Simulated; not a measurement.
# Ca2Ru: what a guessed cell relaxes into, part 2 of 2

Where does this trial cell of Ca2Ru go when cell and atoms are let free?

DFT PBE, scalar-relativistic, plane waves, PAW. The steps go on from the part before.

## Step 4: Final relaxation

The end of the coarse run is made exact in the group found at a tolerance of 0.06 Å and reduced to its primitive cell.

input.yaml

```yaml
crystal:
  lattice:
    - [3.5028001005, 0.0, 0.0]
    - [-1.7514000503, 3.0335138714, 0.0]
    - [0.0, 0.0, 7.6948129382]
  atoms:
    - { symbol: Ca, position: [0.3333333333, 0.6666666667, 0.7408987855] }
    - { symbol: Ca, position: [0.6666666667, 0.3333333333, 0.2591012145] }
    - { symbol: Ru, position: [0.0, 0.0, 0.0] }
basis:
  ecutwfc: 420
kpoints:
  mp_grid: { grid: [15, 15, 6] }
hamiltonian:
  xc: pbe
scf:
  occupations: { method: gaussian, width: 0.1 }
output:
  forces: true
  stress: true
  eigenvalues: true
  write_density: true
  write_potential: true
  elf: true
  volumetric_format: npy
relax:
  adjacent_minimum: "off"
  f_tol: 0.01
  max_steps: 80
  cell: { stress_tol: 0.05 }
```

On the command line:

```bash
$ dft run input.yaml --threads 1 --pin off --max-ram 2048MiB --backend cpu --events-out ev --progress --plain --runs-dir out
```

Standard output:

```text
Warning: RAYON_NUM_THREADS=1 ignored (pool sized by the plan → 1); use --threads N
Engine: dft, x86_64-unknown-linux-gnu
Pseudopotentials: kind: paw
Pseudopotential: Ca, paw, valence charge 10, recommended cutoff 420 eV (normal), Ca.paw
Pseudopotential: Ru, paw, valence charge 16, recommended cutoff 420 eV (normal), Ru.paw
Functional definition: PBE
  parameter kappa = 0.804
  parameter beta = 0.06672455060314922
  exchange = pbe_x(kappa = kappa, mu = beta*pi^2/3)
  correlation = pbe_c(beta = beta)
Crystal: 3 atoms, lattice volume = 81.763 Å³
Basis set: ecut = 420 eV, 1591 PW (Γ), exchange–correlation on 48×48×108 points (8 copies of the dense FFT grid, shifted against one another)
Bands: 22, of which v1, the nominal top of the filled ones, is band 18 counted from 1 (17 counted from 0)
Symmetry: 12 space group operations
Space group: P-3m1 (ITA 164), of the structure as read, at distance tolerance 4.3e-5 Å
k-points: 146 of 1350
Non-local potential: Ca, projectors of the file, l = 0: 3, l = 1: 2, l = 2: 2
Non-local potential: Ru, projectors of the file, l = 0: 3, l = 1: 2, l = 2: 2, l = 3: 1
PAW form: soft (Blöchl's): semilocal exchange-correlation on the pseudo side does not see the compensation charge
PAW one-centre angular grid: Ca, 110 points (default); XC on 64 Gauss nodes
PAW one-centre angular grid: Ru, 590 points (default); XC on 64 Gauss nodes
Initial density: superposition of atomic densities (neutral atoms: chi_scale 0, normalization atom), corrected by the library's trained network
Initial wavefunctions: pseudopotential atomic-orbital guess
Functional: x = pbe(κ = 0.804, μ = 0.2195149727645171), c = pbe(β = 0.06672455060314922)
SCF iter   1: F=—  HF=-9511.268259 eV  |F-HF|=—  |Δ(HF+E_count)|=         —  Δρ=8.32e-3  dr2=1.39e-1  ethr=1.77e-3  ⟨swp⟩=6.3  Hψ=15133  notcnv=0
preconditioner: auto → Kerker (q_TF=auto, 2.380 Å⁻¹)  [metal: Δε(μ)=0.011 eV  Ē_g=2.845 eV  σ=0.100 eV  W_gap=0.06  n_scr=22 (ndim 8)  ℏωp=14.2 eV  f_vac=0.000  D(μ)=2.27/eV (n_scr^D=22)]
SCF iter   2: F=—  HF=-9511.258628 eV  |F-HF|=—  |Δ(HF+E_count)|=   9.63e-3  Δρ=2.77e-3  dr2=3.23e-2  ethr=3.85e-4  ⟨swp⟩=1.0  Hψ=4380  notcnv=0
SCF iter   3: F=—  HF=-9511.256531 eV  |F-HF|=—  |Δ(HF+E_count)|=   2.10e-3  Δρ=1.12e-3  dr2=1.44e-3  ethr=8.98e-5  ⟨swp⟩=1.0  Hψ=3198  notcnv=0
SCF iter   4: F=—  HF=-9511.256333 eV  |F-HF|=—  |Δ(HF+E_count)|=   1.98e-4  Δρ=5.23e-4  dr2=8.80e-4  ethr=4.01e-6  ⟨swp⟩=2.0  Hψ=4020  notcnv=0
SCF iter   5: F=—  HF=-9511.256282 eV  |F-HF|=—  |Δ(HF+E_count)|=   5.14e-5  Δρ=1.23e-4  dr2=2.13e-5  ethr=2.44e-6  ⟨swp⟩=1.0  Hψ=3199  notcnv=0
SCF iter   6: F=—  HF=-9511.256290 eV  |F-HF|=—  |Δ(HF+E_count)|=   8.17e-6  Δρ=4.00e-5  dr2=3.05e-6  ethr=5.92e-8  ⟨swp⟩=1.8  Hψ=4183  notcnv=0
SCF iter   7: F=—  HF=-9511.256290 eV  |F-HF|=—  |Δ(HF+E_count)|=   1.63e-7  Δρ=8.00e-6  dr2=1.13e-7  ethr=8.47e-9  ⟨swp⟩=1.3  Hψ=3393  notcnv=0
SCF iter   8: F=-9511.256290 eV  HF=-9511.256290 eV  |F-HF|=1.89e-8  |Δ(HF+E_count)|=  6.11e-10  Δρ=3.87e-6  dr2=2.41e-8  ethr=2.78e-10  ⟨swp⟩=8.3  Hψ=19882  notcnv=0
SCF 1 converged in 8 iterations: F = -9511.256290 eV  dr2 = 2.41e-8
relax step   1: F+E_penalty+E_count = -9511.25628970 eV  Δ(F+E_penalty+E_count) = +0.000e0 eV  max|allowed force component| = 9.168e-3 eV/Å  Δτ_max = 0.0000 Å  P = -0.104 GPa  Ω = 81.763 Å³  (8 SCF iters, dr2 threshold 1.00e-7 eV, accepted)
Crystal: 3 atoms, lattice volume = 80.900 Å³
Basis set: ecut = 420 eV, 1555 PW (Γ), exchange–correlation on 48×48×108 points (8 copies of the dense FFT grid, shifted against one another)
Initial density: handed on by an earlier stage of this run
Initial wavefunctions: those handed on with the density
iter 1 solved again at ethr=2.49e-4 eV; its pass at ethr=3.10e-3 eV (dr2=8.96e-2 eV) is discarded
SCF iter   1: F=—  HF=-9511.265081 eV  |F-HF|=—  |Δ(HF+E_count)|=         —  Δρ=5.19e-3  dr2=9.04e-2  ethr=2.49e-4  ⟨swp⟩=1.0  Hψ=18544  notcnv=0
preconditioner: auto → Kerker (q_TF=auto, 2.384 Å⁻¹)  [metal: Δε(μ)=0.005 eV  Ē_g=2.854 eV  σ=0.100 eV  W_gap=0.03  n_scr=22 (ndim 8)  ℏωp=14.3 eV  f_vac=0.000  D(μ)=2.60/eV (n_scr^D=22)]
SCF iter   2: F=—  HF=-9511.260367 eV  |F-HF|=—  |Δ(HF+E_count)|=   4.71e-3  Δρ=1.85e-3  dr2=1.53e-2  ethr=2.49e-4  ⟨swp⟩=1.0  Hψ=3212  notcnv=0
SCF iter   3: F=—  HF=-9511.259179 eV  |F-HF|=—  |Δ(HF+E_count)|=   1.19e-3  Δρ=5.55e-4  dr2=1.13e-3  ethr=4.25e-5  ⟨swp⟩=1.0  Hψ=3212  notcnv=0
SCF iter   4: F=—  HF=-9511.259054 eV  |F-HF|=—  |Δ(HF+E_count)|=   1.25e-4  Δρ=1.15e-4  dr2=1.22e-5  ethr=3.15e-6  ⟨swp⟩=2.0  Hψ=4277  notcnv=0
SCF iter   5: F=—  HF=-9511.259067 eV  |F-HF|=—  |Δ(HF+E_count)|=   1.25e-5  Δρ=2.86e-5  dr2=7.91e-7  ethr=3.39e-8  ⟨swp⟩=2.2  Hψ=5177  notcnv=0
SCF iter   6: F=-9511.259067 eV  HF=-9511.259067 eV  |F-HF|=3.60e-8  |Δ(HF+E_count)|=   1.68e-7  Δρ=8.38e-6  dr2=9.94e-8  ethr=8.33e-10  ⟨swp⟩=9.2  Hψ=22184  notcnv=0
SCF 2 converged in 6 iterations: F = -9511.259067 eV  dr2 = 9.94e-8
relax step   2: F+E_penalty+E_count = -9511.25906695 eV  Δ(F+E_penalty+E_count) = -2.777e-3 eV  max|allowed force component| = 5.927e-2 eV/Å  Δτ_max = 0.0277 Å  P = +0.051 GPa  Ω = 80.900 Å³  energy of the carried Pulay correction = +5.695e-5 eV  (6 SCF iters, dr2 threshold 3.00e-7 eV, accepted)
Crystal: 3 atoms, lattice volume = 81.911 Å³
iter 1 solved again at ethr=1.83e-3 eV; its pass at ethr=3.10e-3 eV (dr2=6.60e-1 eV) is discarded
SCF iter   1: F=—  HF=-9511.305771 eV  |F-HF|=—  |Δ(HF+E_count)|=         —  Δρ=1.34e-2  dr2=6.23e-1  ethr=1.83e-3  ⟨swp⟩=1.0  Hψ=18740  notcnv=0
preconditioner: auto → Kerker (q_TF=auto, 2.379 Å⁻¹)  [metal: Δε(μ)=0.009 eV  Ē_g=3.055 eV  σ=0.100 eV  W_gap=0.05  n_scr=22 (ndim 8)  ℏωp=14.2 eV  f_vac=0.000  D(μ)=1.87/eV (n_scr^D=4)]
SCF iter   2: F=—  HF=-9511.270977 eV  |F-HF|=—  |Δ(HF+E_count)|=   3.48e-2  Δρ=4.82e-3  dr2=1.42e-1  ethr=1.73e-3  ⟨swp⟩=1.0  Hψ=3212  notcnv=0
SCF iter   3: F=—  HF=-9511.259218 eV  |F-HF|=—  |Δ(HF+E_count)|=   1.18e-2  Δρ=1.34e-3  dr2=1.11e-2  ethr=3.94e-4  ⟨swp⟩=1.0  Hψ=3212  notcnv=0
SCF iter   4: F=—  HF=-9511.257636 eV  |F-HF|=—  |Δ(HF+E_count)|=   1.58e-3  Δρ=3.12e-4  dr2=2.02e-4  ethr=3.09e-5  ⟨swp⟩=1.4  Hψ=3413  notcnv=0
SCF iter   5: F=—  HF=-9511.257621 eV  |F-HF|=—  |Δ(HF+E_count)|=   1.42e-5  Δρ=1.01e-4  dr2=1.33e-5  ethr=5.60e-7  ⟨swp⟩=2.0  Hψ=4108  notcnv=0
SCF iter   6: F=—  HF=-9511.257620 eV  |F-HF|=—  |Δ(HF+E_count)|=   1.20e-6  Δρ=2.69e-5  dr2=1.18e-6  ethr=3.69e-8  ⟨swp⟩=2.1  Hψ=4400  notcnv=0
SCF iter   7: F=-9511.257620 eV  HF=-9511.257620 eV  |F-HF|=8.27e-8  |Δ(HF+E_count)|=   6.90e-8  Δρ=8.31e-6  dr2=1.43e-7  ethr=6.10e-10  ⟨swp⟩=9.6  Hψ=22688  notcnv=0
SCF 3 converged in 7 iterations: F = -9511.257620 eV  dr2 = 1.43e-7
relax step   3: F+E_penalty+E_count = -9511.25762005 eV  Δ(F+E_penalty+E_count) = +1.447e-3 eV  max|allowed force component| = 1.128e-1 eV/Å  Δτ_max = 0.0420 Å  P = +0.343 GPa  Ω = 81.911 Å³  energy of the carried Pulay correction = -4.293e-5 eV  (7 SCF iters, dr2 threshold 2.20e-7 eV, rejected (line search))
Crystal: 3 atoms, lattice volume = 81.654 Å³
iter 1 solved again at ethr=6.64e-4 eV; its pass at ethr=3.10e-3 eV (dr2=2.39e-1 eV) is discarded
SCF iter   1: F=—  HF=-9511.276224 eV  |F-HF|=—  |Δ(HF+E_count)|=         —  Δρ=8.32e-3  dr2=2.46e-1  ethr=6.64e-4  ⟨swp⟩=1.0  Hψ=16101  notcnv=0
preconditioner: auto → Kerker (q_TF=auto, 2.380 Å⁻¹)  [metal: Δε(μ)=0.025 eV  Ē_g=2.832 eV  σ=0.100 eV  W_gap=0.14  n_scr=22 (ndim 8)  ℏωp=14.2 eV  f_vac=0.000  D(μ)=2.50/eV (n_scr^D=22)]
SCF iter   2: F=—  HF=-9511.264060 eV  |F-HF|=—  |Δ(HF+E_count)|=   1.22e-2  Δρ=2.56e-3  dr2=4.25e-2  ethr=6.64e-4  ⟨swp⟩=1.0  Hψ=3212  notcnv=0
SCF iter   3: F=—  HF=-9511.260877 eV  |F-HF|=—  |Δ(HF+E_count)|=   3.18e-3  Δρ=8.45e-4  dr2=4.51e-3  ethr=1.18e-4  ⟨swp⟩=1.0  Hψ=3212  notcnv=0
SCF iter   4: F=—  HF=-9511.260263 eV  |F-HF|=—  |Δ(HF+E_count)|=   6.14e-4  Δρ=1.82e-4  dr2=6.32e-5  ethr=1.25e-5  ⟨swp⟩=1.4  Hψ=3300  notcnv=0
SCF iter   5: F=—  HF=-9511.260272 eV  |F-HF|=—  |Δ(HF+E_count)|=   8.18e-6  Δρ=4.65e-5  dr2=2.64e-6  ethr=1.76e-7  ⟨swp⟩=2.4  Hψ=4882  notcnv=0
SCF iter   6: F=—  HF=-9511.260269 eV  |F-HF|=—  |Δ(HF+E_count)|=   2.35e-6  Δρ=1.30e-5  dr2=2.88e-7  ethr=7.32e-9  ⟨swp⟩=2.6  Hψ=5438  notcnv=0
SCF iter   7: F=—  HF=-9511.260269 eV  |F-HF|=—  |Δ(HF+E_count)|=   2.74e-8  Δρ=3.61e-6  dr2=1.92e-8  ethr=7.99e-10  ⟨swp⟩=2.4  Hψ=4634  notcnv=0
SCF iter   8: F=—  HF=-9511.260269 eV  |F-HF|=—  |Δ(HF+E_count)|=   1.21e-9  Δρ=1.09e-6  dr2=9.76e-10  ethr=5.34e-11  ⟨swp⟩=2.3  Hψ=4723  notcnv=0
SCF iter   9: F=—  HF=-9511.260269 eV  |F-HF|=—  |Δ(HF+E_count)|=  2.73e-10  Δρ=3.15e-7  dr2=8.51e-11  ethr=2.71e-12  ⟨swp⟩=2.1  Hψ=4894  notcnv=0
SCF iter  10: F=-9511.260269 eV  HF=-9511.260269 eV  |F-HF|=1.82e-12  |Δ(HF+E_count)|=  1.27e-11  Δρ=7.85e-8  dr2=6.91e-12  ethr=1.00e-12  ⟨swp⟩=5.3  Hψ=13704  notcnv=0
SCF 4 converged in 10 iterations: F = -9511.260269 eV  dr2 = 6.91e-12
relax step   4: F+E_penalty+E_count = -9511.26026918 eV  Δ(F+E_penalty+E_count) = -1.202e-3 eV  max|allowed force component| = 4.949e-3 eV/Å  Δτ_max = 0.0189 Å  P = -0.013 GPa  Ω = 81.654 Å³  energy of the carried Pulay correction = -1.334e-5 eV  (10 SCF iters, accepted)
Initial wavefunctions: pseudopotential atomic-orbital guess (no wavefunctions were taken with the density)
iter 1 solved again at ethr=6.65e-6 eV; its pass at ethr=3.10e-3 eV (dr2=2.39e-3 eV) is discarded
SCF iter   1: F=—  HF=-9511.260261 eV  |F-HF|=—  |Δ(HF+E_count)|=         —  Δρ=2.04e-5  dr2=4.19e-8  ethr=6.65e-6  ⟨swp⟩=2.7  Hψ=22185  notcnv=0
eigensolver tolerance schedule: the retry pair's looser diagonalisation over-reported the residual by 57054.79 of it (diagonalisation noise at an unbounded share of the residual, at the tolerance the schedule requests for it); recorded, not acted on — ethr = c·dr2/N_el stays at c = 1.0e-1
preconditioner: auto → Kerker (q_TF=auto, 2.380 Å⁻¹)  [metal: Δε(μ)=0.005 eV  Ē_g=2.903 eV  σ=0.100 eV  W_gap=0.03  n_scr=22 (ndim 8)  ℏωp=14.2 eV  f_vac=0.000  D(μ)=2.52/eV (n_scr^D=22)]
SCF iter   2: F=—  HF=-9511.260278 eV  |F-HF|=—  |Δ(HF+E_count)|=   1.65e-5  Δρ=9.76e-6  dr2=8.39e-9  ethr=1.17e-10  ⟨swp⟩=3.0  Hψ=7624  notcnv=0
SCF iter   3: F=—  HF=-9511.260278 eV  |F-HF|=—  |Δ(HF+E_count)|=   9.87e-8  Δρ=1.99e-6  dr2=1.69e-9  ethr=2.33e-11  ⟨swp⟩=2.6  Hψ=5499  notcnv=0
SCF iter   4: F=—  HF=-9511.260278 eV  |F-HF|=—  |Δ(HF+E_count)|=   3.34e-9  Δρ=4.58e-7  dr2=1.22e-10  ethr=4.70e-12  ⟨swp⟩=2.0  Hψ=3934  notcnv=0
SCF iter   5: F=—  HF=-9511.260278 eV  |F-HF|=—  |Δ(HF+E_count)|=  5.09e-11  Δρ=1.01e-7  dr2=4.34e-11  ethr=1.00e-12  ⟨swp⟩=1.0  Hψ=3219  notcnv=0
SCF iter   6: F=-9511.260278 eV  HF=-9511.260278 eV  |F-HF|=9.09e-12  |Δ(HF+E_count)|=  5.46e-12  Δρ=5.02e-8  dr2=9.27e-12  ethr=1.00e-12  ⟨swp⟩=5.0  Hψ=12544  notcnv=0
SCF 5 converged in 6 iterations: F = -9511.260278 eV  dr2 = 9.27e-12
relax step   5: F+E_penalty+E_count = -9511.26027775 eV  Δ(F+E_penalty+E_count) = -8.567e-6 eV  max|allowed force component| = 4.923e-3 eV/Å  Δτ_max = 0.0000 Å  P = -0.013 GPa  Ω = 81.654 Å³  stress off target by 1.91e-2 GPa  SCF on the basis re-selected at this cell (its energy is not comparable with the rows above)  (6 SCF iters)
basis re-selected at this cell: Δ(F+E_penalty+E_count) = -8.567e-6 eV, ΔP = -0.000 GPa vs the last step (what re-selecting the basis moved, of the pressure what is left beyond the Pulay correction that the steps carried, after the strain that the cell walked since its last selection, with what the two solves' SCF thresholds leave and, on support functions, any second-order correction that the steps lacked; it is no measure of the basis error at this ecutwfc). This SCF's stress stands 1.91e-2 GPa from its target on what of the cell is left free (relax.cell.stress_tol is 5.00e-2 GPa) and its largest allowed force component is 4.92e-3 eV/Å (relax.f_tol is 1.00e-2 eV/Å): within both
SCF converged after 6 iterations
Free energy (F): -9511.260278 eV
Harris-Foulkes:  -9511.260278 eV  (|F-HF|=9.09e-12)
Internal energy: -9511.247692 eV  (E = F + TS)
E sigma→0 (E₀):  -9511.253985 eV
Entropy (-TS):   -0.012586 eV (-4.195 meV/atom)
Fermi energy:    8.716293 eV
--- Per-component energies (eV) ---
  E_band       = -514.715440
  E_kinetic    = 1075.828264
  E_local      = -4458.485054  (includes V_loc(G=0)·N_el)
  E_nonlocal   = 475.358342
  E_hartree    = 1663.378038
  E_xc         = -463.907790
  E_vxc        = -579.979578  (∫ρ·V_xc dr)
  E_paw        = -5179.585377  (= ΣΔE_a)
  E_vpaw       = -354.193462  (= ΣTr[D̂ρ^β])
  E_aug_tail   = -0.000190  (compensation charges beyond the density's cutoff)
  E_ewald      = -2623.833925
  E_smearing   = -0.012586  (= −TS)
  E_closure    = 0.000000  (closes the sum)
  Σ components = -9511.260278   (vs F -9511.260278, Δ=0.00e0)
--- Forces (eV/Å), atoms counted from 1 ---
  atom   1  Ca     0.00000000    -0.00000000     0.00492274
  atom   2  Ca    -0.00000000     0.00000000    -0.00492274
  atom   3  Ru    -0.00000000     0.00000000     0.00000000
  max |Σ_I F_I| component: 1.39e-17 eV/Å
--- Stress (GPa, compression-positive) ---
       -0.019108       0.000000       0.000000
        0.000000      -0.019108       0.000000
       -0.000000       0.000000      -0.001406
  P = ⅓ Tr σ = -0.0132 GPa (-0.132 kbar)
--- Band table (eV; the first three rows and the last of 146) ---
  k-point 0: bands = ["-62.6370", "-32.7271", "-32.7271", "-32.5984", "-31.8373", "-31.7874", "-12.9215", "-12.8304", "-12.7698", "-12.7698", "-12.7597", "-12.7597", "4.3925", "6.3600", "7.1879", "7.6925", "7.6925", "8.1117", "8.1117", "8.1321", "12.0320", "12.0890"]
  k-point 1: bands = ["-62.6370", "-32.7271", "-32.7271", "-32.5984", "-31.8365", "-31.7881", "-12.9155", "-12.8366", "-12.7692", "-12.7692", "-12.7602", "-12.7602", "4.4733", "6.2508", "6.8833", "7.6933", "7.6933", "8.1125", "8.1125", "8.5865", "11.8680", "12.0991"]
  k-point 2: bands = ["-62.6370", "-32.7271", "-32.7271", "-32.5985", "-31.8349", "-31.7897", "-12.8992", "-12.8532", "-12.7678", "-12.7678", "-12.7616", "-12.7616", "4.6927", "5.8646", "6.6767", "7.6949", "7.6949", "8.1141", "8.1141", "9.2727", "11.4757", "12.1186"]
  k-point 145: bands = ["-62.6339", "-32.7662", "-32.7662", "-32.5505", "-31.7842", "-31.7842", "-12.9903", "-12.9854", "-12.9854", "-12.9817", "-12.8236", "-12.8236", "7.2936", "7.2936", "7.4373", "7.6939", "7.6939", "9.4913", "9.9849", "9.9849", "10.4247", "11.2817"]
--- Relaxed structure (4 steps of the walk, 3 accepted, 1 SCFs on fresh bases) ---
  F+E_penalty+E_count = -9511.26027775 eV   max|allowed force component| = 4.923e-3 eV/Å   (the final SCF, on the basis selected at the relaxed cell)
  cell:  # Å, volume = 81.6545 Å³
    - [3.5281766449563623, 2.9076629832245844e-11, -1.0892800579161225e-18]
    - [-1.7640883225033623, 3.0554906035566214, 1.4879842309492018e-18]
    - [-2.392887416517147e-18, 2.3928874164776866e-18, 7.57440710615823]
  atoms:
    - { symbol: Ca, position: [0.33333333333333337, 0.6666666666666666, 0.7397502718534922] }
    - { symbol: Ca, position: [0.6666666666666665, 0.33333333333333337, 0.26024972814650765] }
    - { symbol: Ru, position: [1.0124229247726944e-34, 8.817835721279545e-37, 4.636507688359277e-69] }
```

It took 81 s on 1 thread of AMD EPYC 7R43 (Zen 3), shared host; peak memory 0.56 GiB.

The steps of the relaxation:

```csv
step,E - E(step 1) (eV/cell),largest force component (eV/Å),pressure (GPa),volume (Å³)
1,0.0000,0.0092,-0.10,81.76
2,-0.0028,0.0593,0.05,80.90
3,-0.0013,0.1128,0.34,81.91
4,-0.0040,0.0049,-0.01,81.65
5,-0.0040,0.0049,-0.01,81.65
```

Step 1 is the start. Step 5 repeats the geometry before it on a plane-wave basis chosen anew for that cell, so its energy need not be comparable with the rows above. Step 3 was tried and not accepted.

|  | before | after | change |
| --- | --- | --- | --- |
| a (Å) | 3.503 | 3.528 | +0.7 % |
| b (Å) | 3.503 | 3.528 | +0.7 % |
| c (Å) | 7.695 | 7.574 | -1.6 % |
| volume (Å³/atom) | 27.25 | 27.22 | -0.1 % |
| shortest distance (Å) | 2.840 | 2.835 | -0.2 % |
| space group (0.01 Å) | P-3m1 | P-3m1 | same |

The run keeps the 12 symmetry operations of the start, so it could not have lowered the symmetry.

Density in a lattice plane of the grid's cell (edges 3.53 and 7.57 Å, at 0.000 of the third edge), which holds Ru.

Values in e/Å³, 12 rows by 6 columns:
```
 4.11  1.49  0.22  0.13  0.22  1.49
 0.31  0.23  0.15  0.14  0.15  0.23
 0.10  0.10  0.15  0.31  0.15  0.10
 0.06  0.06  0.09  0.16  0.09  0.06
 0.05  0.05  0.05  0.05  0.05  0.05
 0.04  0.04  0.04  0.04  0.04  0.04
 0.05  0.05  0.05  0.05  0.05  0.05
 0.06  0.06  0.09  0.16  0.09  0.06
 0.10  0.10  0.15  0.31  0.15  0.10
 0.31  0.23  0.15  0.14  0.15  0.23
 4.11  1.49  0.22  0.13  0.22  1.49
10.14  4.79  0.31  0.14  0.31  4.79
```
Columns run along the first of these edges and rows up along the second, over one cell in 6 and 12 even steps from the bottom left corner. Atoms in the plane (fractional): Ru at (0.00, 0.00).

ELF in the same plane.

Values, 12 rows by 6 columns:
```
0.57 0.50 0.26 0.30 0.26 0.50
0.31 0.34 0.13 0.08 0.13 0.34
0.47 0.22 0.09 0.31 0.09 0.22
0.42 0.16 0.06 0.15 0.06 0.16
0.53 0.41 0.15 0.09 0.15 0.41
0.61 0.59 0.50 0.43 0.50 0.59
0.53 0.41 0.15 0.09 0.15 0.41
0.42 0.16 0.06 0.15 0.06 0.16
0.47 0.22 0.09 0.31 0.09 0.22
0.31 0.34 0.13 0.08 0.13 0.34
0.57 0.50 0.26 0.30 0.26 0.50
0.15 0.65 0.18 0.40 0.18 0.65
```
Columns run along the first of these edges and rows up along the second, over one cell in 6 and 12 even steps from the bottom left corner. Atoms in the plane (fractional): Ru at (0.00, 0.00).

Both are smooth fields of the valence electrons: close to the nuclei they are not physical.

Maxima of ELF outside the ion cores: 0.61 between the atoms, 2.7 Å from Ca.

## Step 5: Summary of results

This closing draws on all 2 parts. Changes of volume or cell count from the first structure of part 1.

| quantity | value |
| --- | --- |
| symmetry at the end (tolerance 0.05 Å) | space group P-3m1 (No. 164) |
| conventional cell | a = 3.528 Å, b = 3.528 Å, c = 7.574 Å, α = 90.00°, β = 90.00°, γ = 120.00° |
| volume | 27.22 Å³/atom |
| energy over the elements | +0.39 eV/atom |
| gap on the mesh | none (metal) |

What this shows: The space group P-3m1 (No. 164) is kept, and the volume per atom shrinks by 16.5 % from the first guess. The formation energy is positive, so the separate elements lie lower. No finished test with a distortion of lower symmetry is shown, so the end may be a saddle point.
